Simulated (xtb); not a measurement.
# C2H6AlNS (SMILES NC[C]([AlH2])=S) at GFN2-xTB

We compute a geometry optimisation of C2H6AlNS. 

The calculation is run with xtb 6.7.1.

5 further runs of the same task are left out: 5 set aside as unsound or not needed.

## (1) Starting point

C2H6AlNS has 11 atoms, charge 0, and is taken as a singlet. As SMILES, `NC[C]([AlH2])=S`. The shape comes from GFN2-xTB, which is rough for such elements, and wasn't checked as a minimum. This is one conformer, not always the lowest. The run starts from this shape.

Bond lengths: N1–C2 1.448 Å, C2–C3 1.478 Å, C3–Al4 2.011 Å, C3–S5 1.684 Å, Al4–S5 2.347 Å, N1–H6 1.015 Å, N1–H7 1.014 Å, C2–H8 1.098 Å, C2–H9 1.109 Å, Al4–H10 1.538 Å, Al4–H11 1.536 Å. Some angles: N1–C2–C3 112.2°, C2–C3–Al4 162.1°, C2–C3–S5 119.5°, Al4–C3–S5 78.3°, C3–Al4–S5 44.6°, C3–S5–Al4 57.1°, N1–C2–H8 108.3°, N1–C2–H9 113.3°, C3–C2–H8 110.7°, C3–C2–H9 105.8°.

## (2) A structure relaxation at GFN2-xTB

struc.xyz

```xyz
11

N     -0.605730     1.790340     0.359270
C     -0.920460     0.408570     0.656590
C      0.101280    -0.521290     0.132030
Al     1.621780    -1.289090    -0.937510
S      0.094380    -2.128130     0.634400
H     -0.374360     1.906680    -0.622060
H     -1.383840     2.399590     0.584200
H     -1.018060     0.303330     1.744770
H     -1.884610     0.074340     0.222540
H      1.314500    -1.703080    -2.386520
H      3.055120    -1.241250    -0.387730
```

Started as:

```
$ xtb struc.xyz -c 0 -u 0 --opt vtight | tee xtb.out
```

Output:

```text
* xtb version 6.7.1
[...]
          :  # basis functions                  38          :
[...]
          :  # electrons                        28          :
[...]
          :  Hamiltonian                  GFN2-xTB          :
[...]
          :  net charge                          0          :
          :  unpaired electrons                  0          :
[...]
   *** convergence criteria satisfied after 13 iterations ***
[...]
   *** GEOMETRY OPTIMIZATION CONVERGED AFTER 7 ITERATIONS ***
[...]
   *** convergence criteria satisfied after 3 iterations ***
[...]
         ::                     SUMMARY                     ::
         :::::::::::::::::::::::::::::::::::::::::::::::::::::
         :: total energy             -14.529874618682 Eh    ::
         :: gradient norm              0.000022615791 Eh/a0 ::
         :: HOMO-LUMO gap              1.359343525504 eV    ::
         ::.................................................::
         :: SCC energy               -14.672058145660 Eh    ::
         :: -> isotropic ES            0.038636249788 Eh    ::
         :: -> anisotropic ES          0.004414632631 Eh    ::
         :: -> anisotropic XC          0.006339575998 Eh    ::
         :: -> dispersion             -0.007159760764 Eh    ::
         :: repulsion energy           0.142183526978 Eh    ::
         :: add. restraining           0.000000000000 Eh    ::
         :: total charge               0.000000000000 e     ::
         :::::::::::::::::::::::::::::::::::::::::::::::::::::
[...]
        14        2.0000           -0.3756686             -10.2225 (HOMO)
        15                         -0.3257137              -8.8631 (LUMO)
[...]
     #   Z          covCN         q      C6AA      α(0)
     1   7 N        2.631    -0.335    28.625     7.946
     2   6 C        3.777     0.030    20.098     6.387
     3   6 C        2.791    -0.037    28.904     8.807
     4  13 Al       3.422     0.369    93.365    19.690
     5  16 S        1.843    -0.157   147.656    20.452
     6   1 H        0.860     0.147     1.419     1.866
     7   1 H        0.860     0.147     1.420     1.867
     8   1 H        0.924     0.076     2.019     2.222
     9   1 H        0.922     0.058     2.226     2.333
    10   1 H        0.883    -0.154     7.925     4.407
    11   1 H        0.883    -0.144     7.419     4.264
[...]
     #   Z sym  total        # sym  WBO       # sym  WBO       # sym  WBO
 ---------------------------------------------------------------------------
     1   7 N    3.024 --     2 C    1.027     7 H    0.964     6 H    0.960
     2   6 C    3.990 --     3 C    1.075     1 N    1.027     8 H    0.932
                             9 H    0.905
     3   6 C    3.642 --     5 S    1.627     2 C    1.075     4 Al   0.803
     4  13 Al   3.225 --    11 H    0.890    10 H    0.888     3 C    0.803
                             5 S    0.601
     5  16 S    2.379 --     3 C    1.627     4 Al   0.601
     6   1 H    0.978 --     1 N    0.960
     7   1 H    0.978 --     1 N    0.964
     8   1 H    0.994 --     2 C    0.932
     9   1 H    0.997 --     2 C    0.905
    10   1 H    0.976 --     4 Al   0.888
    11   1 H    0.979 --     4 Al   0.890
[...]
molecular dipole:
                 x           y           z       tot (Debye)
 q only:       -0.632       0.743       0.025
   full:       -0.949       0.889      -0.198       3.344
molecular quadrupole (traceless):
[...]
          | TOTAL ENERGY              -14.529874618682 Eh   |
          | GRADIENT NORM               0.000022615791 Eh/α |
          | HOMO-LUMO GAP               1.359343525504 eV   |
           -------------------------------------------------
[...]
```

Standard error:

```text
normal termination of xtb
```

It also wrote xtbopt.xyz:

```text
11
 energy: -14.529874618682 gnorm: 0.000022615791 xtb: 6.7.1
N           -0.60696507393967        1.79114363060055        0.35723185041126
C           -0.92019681561101        0.40914529327699        0.65600810796728
C            0.10343345239358       -0.52052311128249        0.13383788419008
Al           1.62341909503875       -1.28869272311307       -0.93633585403376
S            0.09717536287430       -2.12666214748829        0.63797660374460
H           -0.38230334587659        1.90681841992468       -0.62522034047048
H           -1.38409744503416        2.39912208770016        0.58672610018941
H           -1.01924473736322        0.30485689600390        1.74395940210266
H           -1.88332685894865        0.07296707309091        0.22033095569944
H            1.31405527507572       -1.69770933761171       -2.38691627707266
H            3.05805109139096       -1.25045608110163       -0.38761843272783
```

Wall time 0.16 s (1 thread of Intel Xeon at 2.50GHz (Skylake/Cascade Lake), shared host).

The path in brief:

```tsv
step	energy from the first frame kept (eV)
0	0.0000
1	0.0000
2	0.0000
3	0.0000
4	0.0000
5	0.0000
6	0.0000
```

After the run. Bond lengths: N1–C2 1.448 Å, C2–C3 1.478 Å, C3–Al4 2.011 Å, C3–S5 1.683 Å, Al4–S5 2.347 Å, N1–H6 1.014 Å, N1–H7 1.013 Å, C2–H8 1.097 Å, C2–H9 1.109 Å, Al4–H10 1.539 Å, Al4–H11 1.536 Å. Some angles: N1–C2–C3 112.2°, C2–C3–Al4 162.1°, C2–C3–S5 119.5°, Al4–C3–S5 78.3°, C3–Al4–S5 44.6°, C3–S5–Al4 57.1°, N1–C2–H8 108.3°, N1–C2–H9 113.3°, C3–C2–H8 110.7°, C3–C2–H9 105.8°.

## (3) Summary of results

At GFN2-xTB:

```
                      quantity          value
       total energy at the end   -14.52987 Eh
                 dipole moment         3.34 D
                   HOMO energy      -10.22 eV
                   LUMO energy       -8.86 eV
                 HOMO–LUMO gap        1.36 eV
             dispersion energy  -18.80 kJ/mol
mean polarisability (D4 model)     80.2 bohr³
```

At the final geometry: Bond lengths: N1–C2 1.448 Å, C2–C3 1.478 Å, C3–Al4 2.011 Å, C3–S5 1.683 Å, Al4–S5 2.347 Å, N1–H6 1.014 Å, N1–H7 1.013 Å, C2–H8 1.097 Å, C2–H9 1.109 Å, Al4–H10 1.539 Å, Al4–H11 1.536 Å. Some angles: N1–C2–C3 112.2°, C2–C3–Al4 162.1°, C2–C3–S5 119.5°, Al4–C3–S5 78.3°, C3–Al4–S5 44.6°, C3–S5–Al4 57.1°, N1–C2–H8 108.3°, N1–C2–H9 113.3°, C3–C2–H8 110.7°, C3–C2–H9 105.8°. The optimisation took 7 steps and changed the energy by -0.000 eV.
